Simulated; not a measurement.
# Zn3Se2: a trial structure relaxed, part 3 of 3

Where does Zn3Se2 go from the start given, anti-tetradymite type (R-3m, No. 166)?

DFT PBE, scalar-relativistic, plane waves, PAW.

## 4. The relaxation

The input, input.yaml:

```yaml
crystal:
  lattice:
    - [1.8876725443, 1.0898482516, 7.8733202223]
    - [-1.8876725443, 1.0898482516, 7.8733202223]
    - [0.0, -2.1796965032, 7.8733202223]
  atoms:
    - { symbol: Zn, position: [0.0, 0.0, 0.0] }
    - { symbol: Zn, position: [0.2038535883, 0.2038535883, 0.2038535883] }
    - { symbol: Zn, position: [0.7961464117, 0.7961464117, 0.7961464117] }
    - { symbol: Se, position: [0.3991709438, 0.3991709438, 0.3991709438] }
    - { symbol: Se, position: [0.6008290562, 0.6008290562, 0.6008290562] }
basis:
  ecutwfc: 420
kpoints:
  mp_grid: { grid: [12, 12, 12] }
hamiltonian:
  xc: pbe
scf:
  occupations: { method: gaussian, width: 0.1 }
output:
  forces: true
  stress: true
  eigenvalues: true
relax:
  adjacent_minimum: "off"
  f_tol: 0.01
  max_steps: 80
  cell: { stress_tol: 0.05 }
```

Run with:

```sh
$ dft run input.yaml --threads 1 --pin off --max-ram 2560MiB --backend cpu --events-out ev --progress --plain --runs-dir out
```

Standard output:

```text
Warning: RAYON_NUM_THREADS=1 ignored (pool sized by the plan → 1); use --threads N
basis.fft_grid_basis auto: the FFT boxes are laid along the combinations [[1, 0, -1], [0, 1, -1], [0, 0, 1]] of the cell's own vectors, 3.775, 3.775 and 8.169 Å long. The dense box has 27×27×60 points. Along the cell's own vectors, as sized, it would have 60×60×60, 4.94 times as many. Of the 12 symmetry operations that the crystal satisfies within crystal.symmetry.tolerance (time reversal apart; of a slab, those that keep its plane) the dense box along the cell's own vectors carries 12, and the one as laid loses 8 of those. basis.fft_grid_basis: typed keeps the cell's own vectors: state it where this run's energies or levels are differenced outside the engine with another run's, or held beside a run that keeps those vectors.
Engine: dft, aarch64-unknown-linux-gnu
Pseudopotentials: kind: paw
Pseudopotential: Zn, paw, valence charge 12, recommended cutoff 420 eV (normal), Zn.paw
Pseudopotential: Se, paw, valence charge 16, recommended cutoff 420 eV (normal), Se.paw
Functional definition: PBE
  parameter kappa = 0.804
  parameter beta = 0.06672455060314922
  exchange = pbe_x(kappa = kappa, mu = beta*pi^2/3)
  correlation = pbe_c(beta = beta)
Crystal: 5 atoms, lattice volume = 97.186 Å³
Basis set: ecut = 420 eV, 1911 PW (Γ), FFT grids on a1−a3, a2−a3, a3, exchange–correlation on 54×54×120 points (8 copies of the dense FFT grid, shifted against one another)
Bands: 41, of which v1, the nominal top of the filled ones, is band 34 counted from 1 (33 counted from 0)
Symmetry: 12 space group operations
Space group: R-3m (ITA 166), of the structure as read, at distance tolerance 4.6e-5 Å
k-points: 189 of 1728
Non-local potential: Zn, projectors of the file, l = 0: 2, l = 1: 2, l = 2: 3, l = 3: 1
Non-local potential: Se, projectors of the file, l = 0: 2, l = 1: 2, l = 2: 3, l = 3: 1
PAW form: soft (Blöchl's): semilocal exchange-correlation on the pseudo side does not see the compensation charge
PAW one-centre angular grid: Zn, 590 points (default); XC on 64 Gauss nodes
PAW one-centre angular grid: Se, 590 points (default); XC on 64 Gauss nodes
Initial density: superposition of atomic densities (neutral atoms: chi_scale 0, normalization atom), corrected by the library's trained network
Initial wavefunctions: pseudopotential atomic-orbital guess
Functional: x = pbe(κ = 0.804, μ = 0.2195149727645171), c = pbe(β = 0.06672455060314922)
SCF iter   1: F=—  HF=-20896.523886 eV  |F-HF|=—  |Δ(HF+E_count)|=         —  Δρ=1.92e-3  dr2=5.79e-3  ethr=1.77e-3  ⟨swp⟩=6.6  Hψ=32549  notcnv=0  defer=25
preconditioner: auto → Kerker (q_TF=auto, 2.571 Å⁻¹)  [metal: Δε(μ)=0.005 eV  Ē_g=10.567 eV  σ=0.100 eV  W_gap=0.03  n_scr=30 (ndim 8)  ℏωp=26.1 eV  f_vac=0.003  D(μ)=1.31/eV (n_scr^D=2)]
SCF iter   2: F=—  HF=-20896.522640 eV  |F-HF|=—  |Δ(HF+E_count)|=   1.25e-3  Δρ=1.16e-3  dr2=2.79e-3  ethr=8.52e-6  ⟨swp⟩=1.4  Hψ=9603  notcnv=0  defer=33
SCF iter   3: F=—  HF=-20896.522294 eV  |F-HF|=—  |Δ(HF+E_count)|=   3.46e-4  Δρ=6.33e-4  dr2=2.44e-4  ethr=4.11e-6  ⟨swp⟩=2.0  Hψ=11923  notcnv=0  defer=33
SCF iter   4: F=—  HF=-20896.522124 eV  |F-HF|=—  |Δ(HF+E_count)|=   1.70e-4  Δρ=2.43e-4  dr2=9.66e-5  ethr=3.59e-7  ⟨swp⟩=2.0  Hψ=13805  notcnv=0  defer=33
SCF iter   5: F=—  HF=-20896.522144 eV  |F-HF|=—  |Δ(HF+E_count)|=   1.96e-5  Δρ=1.18e-4  dr2=4.86e-5  ethr=1.42e-7  ⟨swp⟩=2.0  Hψ=13812  notcnv=0  defer=33
SCF iter   6: F=—  HF=-20896.522129 eV  |F-HF|=—  |Δ(HF+E_count)|=   1.47e-5  Δρ=5.62e-5  dr2=1.32e-5  ethr=7.15e-8  ⟨swp⟩=2.0  Hψ=13806  notcnv=0  defer=33
SCF iter   7: F=—  HF=-20896.522127 eV  |F-HF|=—  |Δ(HF+E_count)|=   1.79e-6  Δρ=2.24e-5  dr2=1.25e-6  ethr=1.95e-8  ⟨swp⟩=2.0  Hψ=13812  notcnv=0  defer=33
SCF iter   8: F=—  HF=-20896.522127 eV  |F-HF|=—  |Δ(HF+E_count)|=   3.36e-7  Δρ=2.95e-5  dr2=4.77e-7  ethr=1.84e-9  ⟨swp⟩=2.0  Hψ=11544  notcnv=0  defer=33
SCF iter   9: F=-20896.522127 eV  HF=-20896.522127 eV  |F-HF|=1.16e-8  |Δ(HF+E_count)|=   3.37e-7  Δρ=5.76e-6  dr2=5.47e-8  ethr=1.47e-10  ⟨swp⟩=7.2  Hψ=39128  notcnv=0
SCF 1 converged in 9 iterations: F = -20896.522127 eV  dr2 = 5.47e-8
relax step   1: F+E_penalty+E_count = -20896.52212700 eV  Δ(F+E_penalty+E_count) = +0.000e0 eV  max|allowed force component| = 4.314e-3 eV/Å  Δτ_max = 0.0000 Å  P = -0.063 GPa  Ω = 97.186 Å³  (9 SCF iters, dr2 threshold 1.00e-7 eV, accepted)
Crystal: 5 atoms, lattice volume = 97.068 Å³
Initial density: handed on by an earlier stage of this run
Initial wavefunctions: those handed on with the density
iter 1 solved again at ethr=2.76e-8 eV; its pass at ethr=3.10e-3 eV (dr2=1.88e-5 eV) is discarded
SCF iter   1: F=—  HF=-20896.522209 eV  |F-HF|=—  |Δ(HF+E_count)|=         —  Δρ=1.56e-4  dr2=1.87e-5  ethr=2.76e-8  ⟨swp⟩=2.3  Hψ=33486  notcnv=0
preconditioner: auto → Kerker (q_TF=auto, 2.571 Å⁻¹)  [metal: Δε(μ)=0.036 eV  Ē_g=10.567 eV  σ=0.100 eV  W_gap=0.20  n_scr=30 (ndim 8)  ℏωp=26.1 eV  f_vac=0.001  D(μ)=1.33/eV (n_scr^D=2)]
SCF iter   2: F=—  HF=-20896.522214 eV  |F-HF|=—  |Δ(HF+E_count)|=   5.28e-6  Δρ=8.06e-5  dr2=6.80e-6  ethr=2.75e-8  ⟨swp⟩=2.0  Hψ=11704  notcnv=0
SCF iter   3: F=—  HF=-20896.522210 eV  |F-HF|=—  |Δ(HF+E_count)|=   4.20e-6  Δρ=3.28e-5  dr2=9.88e-7  ethr=1.00e-8  ⟨swp⟩=2.0  Hψ=11907  notcnv=0
SCF iter   4: F=—  HF=-20896.522210 eV  |F-HF|=—  |Δ(HF+E_count)|=   3.63e-7  Δρ=1.34e-5  dr2=5.16e-7  ethr=1.45e-9  ⟨swp⟩=2.0  Hψ=11282  notcnv=0
SCF iter   5: F=—  HF=-20896.522210 eV  |F-HF|=—  |Δ(HF+E_count)|=   4.73e-8  Δρ=4.40e-6  dr2=9.25e-8  ethr=7.60e-10  ⟨swp⟩=1.6  Hψ=7922  notcnv=0
SCF iter   6: F=-20896.522209 eV  HF=-20896.522210 eV  |F-HF|=1.12e-8  |Δ(HF+E_count)|=   1.31e-8  Δρ=1.73e-6  dr2=1.28e-8  ethr=2.70e-11  ⟨swp⟩=3.5  Hψ=32597  notcnv=0
SCF 2 converged in 6 iterations: F = -20896.522209 eV  dr2 = 1.28e-8
relax step   2: F+E_penalty+E_count = -20896.52220950 eV  Δ(F+E_penalty+E_count) = -8.250e-5 eV  max|allowed force component| = 2.604e-3 eV/Å  Δτ_max = 0.0013 Å  P = -0.002 GPa  Ω = 97.068 Å³  energy of the carried Pulay correction = +4.462e-5 eV  (6 SCF iters, dr2 threshold 1.83e-8 eV, accepted)
Initial wavefunctions: pseudopotential atomic-orbital guess (no wavefunctions were taken with the density)
iter 1 solved again at ethr=8.67e-8 eV; its pass at ethr=3.10e-3 eV (dr2=5.89e-5 eV) is discarded
SCF iter   1: F=—  HF=-20896.522156 eV  |F-HF|=—  |Δ(HF+E_count)|=         —  Δρ=2.40e-6  dr2=1.22e-8  ethr=8.67e-8  ⟨swp⟩=2.9  Hψ=50671  notcnv=0
eigensolver tolerance schedule: the retry pair's looser diagonalisation over-reported the residual by 4840.27 of it (diagonalisation noise at 0.16 of the residual, at the tolerance the schedule requests for it); recorded, not acted on — ethr = c·dr2/N_el stays at c = 1.0e-1
SCF iter   2: F=—  HF=-20896.522163 eV  |F-HF|=—  |Δ(HF+E_count)|=   6.35e-6  Δρ=3.90e-6  dr2=1.29e-8  ethr=1.79e-11  ⟨swp⟩=3.1  Hψ=18997  notcnv=0
SCF iter   3: F=—  HF=-20896.522163 eV  |F-HF|=—  |Δ(HF+E_count)|=  3.89e-10  Δρ=1.31e-6  dr2=4.67e-9  ethr=1.79e-11  ⟨swp⟩=2.0  Hψ=10584  notcnv=0
SCF iter   4: F=—  HF=-20896.522163 eV  |F-HF|=—  |Δ(HF+E_count)|=  4.62e-10  Δρ=4.73e-7  dr2=9.15e-10  ethr=6.86e-12  ⟨swp⟩=1.8  Hψ=8108  notcnv=0
SCF iter   5: F=—  HF=-20896.522163 eV  |F-HF|=—  |Δ(HF+E_count)|=  1.75e-10  Δρ=4.43e-7  dr2=4.39e-10  ethr=1.35e-12  ⟨swp⟩=2.0  Hψ=14177  notcnv=0
SCF iter   6: F=—  HF=-20896.522163 eV  |F-HF|=—  |Δ(HF+E_count)|=  1.67e-10  Δρ=1.41e-7  dr2=7.55e-11  ethr=1.00e-12  ⟨swp⟩=2.8  Hψ=15287  notcnv=0
SCF iter   7: F=-20896.522163 eV  HF=-20896.522163 eV  |F-HF|=5.82e-11  |Δ(HF+E_count)|=  3.64e-12  Δρ=2.03e-7  dr2=2.96e-11  ethr=1.00e-12  ⟨swp⟩=5.3  Hψ=31448  notcnv=0
SCF 3 converged in 7 iterations: F = -20896.522163 eV  dr2 = 2.96e-11
relax step   3: F+E_penalty+E_count = -20896.52216266 eV  Δ(F+E_penalty+E_count) = +4.684e-5 eV  max|allowed force component| = 2.569e-3 eV/Å  Δτ_max = 0.0000 Å  P = -0.002 GPa  Ω = 97.068 Å³  stress off target by 2.07e-2 GPa  SCF on the basis re-selected at this cell (its energy is not comparable with the rows above)  (7 SCF iters)
basis re-selected at this cell: Δ(F+E_penalty+E_count) = +4.684e-5 eV, ΔP = +0.000 GPa vs the last step (what re-selecting the basis moved, of the pressure what is left beyond the Pulay correction that the steps carried, after the strain that the cell walked since its last selection, with what the two solves' SCF thresholds leave and, on support functions, any second-order correction that the steps lacked; it is no measure of the basis error at this ecutwfc). This SCF's stress stands 2.07e-2 GPa from its target on what of the cell is left free (relax.cell.stress_tol is 5.00e-2 GPa) and its largest allowed force component is 2.57e-3 eV/Å (relax.f_tol is 1.00e-2 eV/Å): within both
SCF converged after 7 iterations
Free energy (F): -20896.522163 eV
Harris-Foulkes:  -20896.522163 eV  (|F-HF|=5.82e-11)
Internal energy: -20896.515493 eV  (E = F + TS)
E sigma→0 (E₀):  -20896.518828 eV
Entropy (-TS):   -0.006670 eV (-1.334 meV/atom)
Fermi energy:    9.060604 eV
--- Per-component energies (eV) ---
  E_band       = -633.445262
  E_kinetic    = 628.801857
  E_local      = -9544.484848  (includes V_loc(G=0)·N_el)
  E_nonlocal   = 651.074071
  E_hartree    = 4368.109529
  E_xc         = -618.469263
  E_vxc        = -350.219972  (∫ρ·V_xc dr)
  E_paw        = -9307.209561  (= ΣΔE_a)
  E_vpaw       = -754.833137  (= ΣTr[D̂ρ^β])
  E_aug_tail   = -0.002292  (compensation charges beyond the density's cutoff)
  E_ewald      = -7074.334985
  E_smearing   = -0.006670  (= −TS)
  E_closure    = -0.000000  (closes the sum)
  Σ components = -20896.522163   (vs F -20896.522163, Δ=0.00e0)
--- Forces (eV/Å), atoms counted from 1 ---
  atom   1  Zn    -0.00000000     0.00000000     0.00000000
  atom   2  Zn     0.00000000    -0.00000000     0.00158296
  atom   3  Zn    -0.00000000     0.00000000    -0.00158296
  atom   4  Se     0.00000000     0.00000000    -0.00256875
  atom   5  Se    -0.00000000    -0.00000000     0.00256875
  max |Σ_I F_I| component: 3.47e-18 eV/Å
--- Stress (GPa, compression-positive) ---
        0.007888      -0.000000       0.000000
       -0.000000       0.007888       0.000000
        0.000000       0.000000      -0.020691
  P = ⅓ Tr σ = -0.0016 GPa (-0.016 kbar)
--- Band table (eV; the first three rows and the last of 189) ---
  k-point 0: bands = ["-38.4384", "-38.4383", "-38.4348", "-38.4348", "-38.4345", "-38.4345", "-38.4162", "-38.4162", "-38.4162", "-38.4162", "-4.9610", "-4.2146", "1.6319", "1.9113", "1.9113", "2.0518", "2.0992", "2.0992", "2.1632", "2.1632", "2.2323", "2.2323", "2.3092", "2.4624", "2.4624", "2.4730", "2.4730", "2.7438", "6.2030", "6.3650", "8.3163", "8.3163", "8.4923", "8.4923", "11.8380", "12.2243", "14.4779", "14.4779", "14.8122", "14.8122", "15.2431"]
  k-point 1: bands = ["-38.4384", "-38.4383", "-38.4348", "-38.4348", "-38.4346", "-38.4345", "-38.4162", "-38.4162", "-38.4162", "-38.4162", "-4.9022", "-4.1772", "1.6983", "1.9224", "1.9255", "2.0476", "2.0904", "2.0975", "2.1511", "2.1754", "2.2285", "2.2324", "2.3282", "2.4283", "2.4556", "2.4751", "2.4822", "2.7712", "6.0455", "6.4122", "7.9080", "8.1032", "8.2439", "8.5183", "12.2275", "12.5204", "13.6596", "14.1159", "14.2415", "15.3464", "15.6933"]
  k-point 2: bands = ["-38.4383", "-38.4382", "-38.4348", "-38.4348", "-38.4346", "-38.4346", "-38.4162", "-38.4162", "-38.4161", "-38.4160", "-4.7329", "-4.0726", "1.8562", "1.9533", "1.9739", "2.0208", "2.0656", "2.1059", "2.1300", "2.2074", "2.2136", "2.2393", "2.3507", "2.3861", "2.4508", "2.4732", "2.4897", "2.8708", "5.5088", "6.3550", "7.2218", "7.7393", "8.0292", "8.3969", "11.4389", "12.9422", "13.5002", "14.1078", "14.1086", "15.3033", "15.7713"]
  k-point 188: bands = ["-38.4384", "-38.4383", "-38.4348", "-38.4348", "-38.4345", "-38.4345", "-38.4162", "-38.4162", "-38.4162", "-38.4162", "-4.8864", "-4.3269", "1.8399", "1.9678", "1.9678", "2.0100", "2.0100", "2.1558", "2.1659", "2.1659", "2.2530", "2.2530", "2.3304", "2.4637", "2.4637", "2.4814", "2.4814", "3.2316", "3.8350", "8.3160", "8.3160", "8.4958", "8.4958", "9.1587", "10.1763", "12.2705", "13.9072", "13.9072", "15.2582", "16.5172", "16.5172"]
--- Relaxed structure (2 steps of the walk, 2 accepted, 1 SCFs on fresh bases) ---
  F+E_penalty+E_count = -20896.52216266 eV   max|allowed force component| = 2.569e-3 eV/Å   (the final SCF, on the basis selected at the relaxed cell)
  cell:  # Å, volume = 97.0684 Å³
    - [1.8860326928017126, 1.0889014828895034, 7.877508886293044]
    - [-1.8860326928017126, 1.0889014828895034, 7.877508886293044]
    - [-2.919038833445525e-35, -2.1778029657790055, 7.877508886293044]
  atoms:
    - { symbol: Zn, position: [1.8360778627457416e-21, 1.836077862745735e-21, 1.8360778627457446e-21] }
    - { symbol: Zn, position: [0.20379866023281168, 0.20379866023281168, 0.20379866023281165] }
    - { symbol: Zn, position: [0.7962013397671884, 0.7962013397671884, 0.7962013397671883] }
    - { symbol: Se, position: [0.39922342566630964, 0.39922342566630964, 0.3992234256663096] }
    - { symbol: Se, position: [0.6007765743336906, 0.6007765743336906, 0.6007765743336906] }
```

It took 2.6 min on 1 thread of Arm Neoverse V1, shared host; peak memory 0.77 GiB.

The steps of the relaxation:

```csv
step,E - E(step 1) (eV/cell),largest force component (eV/Å),pressure (GPa),volume (Å³)
1,0.0000,0.0043,-0.06,97.19
2,-0.0001,0.0026,0.00,97.07
3,0.0000,0.0026,0.00,97.07
```

Step 1 is the start. Step 3 repeats the geometry before it on a plane-wave basis chosen anew for that cell, so its energy need not be comparable with the rows above.

Lengths and angles in the start's conventional setting:

|  | before | after | change |
| --- | --- | --- | --- |
| a (Å) | 3.775 | 3.772 | -0.1 % |
| b (Å) | 3.775 | 3.772 | -0.1 % |
| c (Å) | 23.620 | 23.633 | +0.1 % |
| volume (Å³/atom) | 19.44 | 19.41 | -0.1 % |
| shortest distance (Å) | 2.648 | 2.647 | 0.0 % |
| space group (0.01 Å) | R-3m | R-3m | same |

The run keeps the 12 symmetry operations of the start, so it could not have lowered the symmetry.

## 5. Results

What follows sums up all 3 parts. Changes of volume or cell count from the first structure of part 1.

Formation energies count from the elements, computed with the same settings in runs not shown here.

```
                          quantity                                                                        value
               cell (conventional)  a = 3.772 Å, b = 3.772 Å, c = 23.633 Å, α = 90.00°, β = 90.00°, γ = 120.00°
                       space group                                                               R-3m (No. 166)
                            volume                                                                19.41 Å³/atom
                   gap on the mesh                                                                 none (metal)
formation energy from the elements                                                               -0.254 eV/atom
```

In words: The space group stayed R-3m, and from the first guess the volume went from 19.16 to 19.41 Å³/atom. With -0.25 eV/atom it lies under the elements, which doesn't yet make it stable against other compounds of them. The final runs have no spin polarisation, so no magnetic state was tried and one may lie lower.
